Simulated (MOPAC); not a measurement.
**InHSCl2 (SMILES [SH][In]([Cl])[Cl]) at PM6**

Aim: the vertical ionisation energy of InHSCl2 at PM6, from 2 runs. 

The calculation is run with MOPAC 23.2.5.

6 further runs of the same task are left out: 6 set aside as unsound or not needed.

## (1) The structure to begin with

The species is InHSCl2 (5 atoms), meant as a singlet with charge 0. SMILES: `[SH][In]([Cl])[Cl]`. Geometry: optimised at PM6.

Bond lengths: S1–In2 2.423 Å, In2–Cl3 2.337 Å, In2–Cl4 2.341 Å, S1–H5 1.352 Å. Angles: S1–In2–Cl3 122.4°, S1–In2–Cl4 121.0°, Cl3–In2–Cl4 116.6°, In2–S1–H5 95.6°.

## (2) Vibrational wavenumbers at PM6

Input file input.mop:

```
FORCE THERMO(200,600,200) PM6 AUX(PRECISION=6) T=10M THREADS=1
Cl2HInS, PM6
[SH][In]([Cl])[Cl]
S     -0.131984 1     1.808741 1     0.724513 1
In     0.327435 1    -0.460967 1     0.012345 1
Cl     2.190619 1    -1.655103 1     0.764520 1
Cl    -1.095820 1    -1.568498 1    -1.480153 1
H     -1.264587 1     1.948467 1     0.000029 1
```

Run with:

```
$ mopac input.mop
```

input.out:

```text
MOPAC v23.2.5
PM6 CALCULATION RESULTS
[...]
           Empirical Formula: H S In Cl2  =     5 atoms
      MOLECULAR POINT GROUP   :   Cs
[...]
 DIPOLE           X         Y         Z       TOTAL
 POINT-CHG.    -1.673    -1.138    -0.001     2.023
 HYBRID         0.123     0.344     0.000     0.365
 SUM           -1.550    -0.795    -0.000     1.742
          GRADIENT NORM =   0.01061
[...]
          ZERO POINT ENERGY       7.318 KCAL/MOL
[...]
 FREQUENCY            81.42         S 1 -- In2         +88.6% (426.5%)      0.0%
[...]
 FREQUENCY            89.69         In2 -- Cl3         +33.7% (124.3%)      0.8%
[...]
 FREQUENCY           452.97         In2 -- Cl4         +53.0% ( 80.7%)     98.0%
[...]
 FREQUENCY           466.50         S 1 -- In2         +45.0% ( 82.7%)     98.6%
[...]
 FREQUENCY           698.76         S 1 -- H 5         +97.7% ( 99.5%)      0.7%
[...]
 FREQUENCY          2677.39         S 1 -- H 5         +99.9% (100.0%)    100.0%
[...]
   TEMP. (K)   PARTITION FUNCTION   H.O.F.    ENTHALPY  HEAT CAPACITY ENTROPY
                                   KCAL/MOL   CAL/MOLE    CAL/K/MOL  CAL/K/MOL
 298.00  VIB.     0.6642D+02                  2400.4231    12.7527    16.3934
         ROT.     0.5387D+06                   888.2803     2.9808    29.2058
         INT.     0.3578D+08                  3288.7034    15.7335    45.5992
         TRA.     0.3129D+28                  1480.4672     4.9680    42.0496
         TOT.                      -58.090    4769.1706    20.7015    87.6488
 200.00  VIB.     0.1589D+02                  1243.1900    10.6459    11.7124
         ROT.     0.2962D+06                   596.1613     2.9808    28.0171
[...]
           FORCE CONSTANT IN CARTESIAN COORDINATES (Millidynes/A)
    ATOM   CHEMICAL       X               Y               Z
   NUMBER   SYMBOL  FORCE CONSTANT  FORCE CONSTANT  FORCE CONSTANT
      1       S        3.146608        4.257586        0.047133
      2      In        4.712921        4.458338        0.288083
      3      Cl        0.937107        2.233244        0.034406
      4      Cl        0.866441        2.255890        0.032757
      5       H        0.323579        4.081828        0.015821
[...]
 * JOB ENDED NORMALLY *
[...]
```

Wall time 0.3 s (1 thread of Intel Xeon Platinum 8259CL at 2.50GHz (Skylake/Cascade Lake), shared host).

## (3) The doublet cation: a single-point energy at PM6

Input file job.mop:

```
PM6 UHF CHARGE=1 DOUBLET DISP 1SCF AUX(PRECISION=9) THREADS=1
PM6 energy

S -0.131984 1 1.808741 1 0.724513 1
In 0.327435 1 -0.460967 1 0.012345 1
Cl 2.190619 1 -1.655103 1 0.764520 1
Cl -1.095820 1 -1.568498 1 -1.480153 1
H -1.264587 1 1.948467 1 0.000029 1
```

Run with:

```
$ mopac job.mop
```

job.out (excerpt; [...] marks lines left out):

```text
MOPAC v23.2.5
PM6 CALCULATION RESULTS
[...]
           Empirical Formula: H S In Cl2  =     5 atoms
      MOLECULAR POINT GROUP   :   Cs
[...]
     SCF FIELD WAS ACHIEVED
[...]
                              SUM =        165.36484 KCAL/MOL = FINAL HEAT OF FORMATION
          TOTAL ENERGY            =       -744.41239 EV
          ELECTRONIC ENERGY       =      -1617.40733 EV
          CORE-CORE REPULSION     =        872.99494 EV
          COSMO AREA              =        144.23 SQUARE ANGSTROMS
          COSMO VOLUME            =        134.14 CUBIC ANGSTROMS
          IONIZATION POTENTIAL    =         15.338141 EV
          ALPHA SOMO LUMO (EV)    =        -15.343 -7.384
          BETA  SOMO LUMO (EV)    =        -15.338 -9.163
          NO. OF ALPHA ELECTRONS  =         12
          NO. OF BETA  ELECTRONS  =         11
          MOLECULAR WEIGHT        =        218.7939         POINT GROUP:  Cs
[...]
                             CARTESIAN COORDINATES
   1    S       -0.131984000     1.808741000     0.724513000
   2   In        0.327435000    -0.460967000     0.012345000
   3   Cl        2.190619000    -1.655103000     0.764520000
   4   Cl       -1.095820000    -1.568498000    -1.480153000
   5    H       -1.264587000     1.948467000     0.000029000
           Empirical Formula: H S In Cl2  =     5 atoms
      MOLECULAR POINT GROUP   :   Cs
[...]
              NET ATOMIC CHARGES AND DIPOLE CONTRIBUTIONS
  ATOM NO.   TYPE          CHARGE      No. of ELECS.   s-Pop       p-Pop       d-Pop
    1          S           0.393681        5.6063     1.91587     3.51797     0.17247
    2         In           0.675952        2.3240     0.98513     1.33892
    3         Cl          -0.132131        7.1321     1.99784     5.13314     0.00115
    4         Cl          -0.144797        7.1448     1.99785     5.14578     0.00116
    5          H           0.207295        0.7927     0.79270
 DIPOLE           X         Y         Z       TOTAL
 POINT-CHG.    -2.630     8.360     1.970     8.982
 HYBRID         0.221     0.432     0.350     0.599
 SUM           -2.409     8.792     2.321     9.407
[...]
                    (S**2)  =    0.762231
[...]
 * JOB ENDED NORMALLY *
[...]
```

Wall time 0.04 s (1 thread of Intel Xeon Platinum 8259CL at 2.50GHz (Skylake/Cascade Lake), shared host).

## (4) Results

Level: PM6.

```
                                          quantity           value
                     run 2, PM6: heat of formation  -58.1 kcal/mol
            run 2, PM6: lowest harmonic wavenumber         81 cm⁻¹
           run 2, PM6: highest harmonic wavenumber       2677 cm⁻¹
                     run 2, PM6: zero-point energy     30.6 kJ/mol
                      doublet cation: total energy    -27.35665 Eh
        doublet cation: HOMO energy (over α and β)       -15.34 eV
        doublet cation: LUMO energy (over α and β)        -9.16 eV
                 doublet cation: heat of formation  165.4 kcal/mol
                              doublet cation: ⟨S²⟩           0.762
vertical ionisation energy (to the doublet cation)        9.690 eV
```

What this shows: The vertical ionisation energy comes to 9.69 eV (223 kcal/mol). All 9 modes (run 2, PM6) are real, so the shape is a minimum at this level.
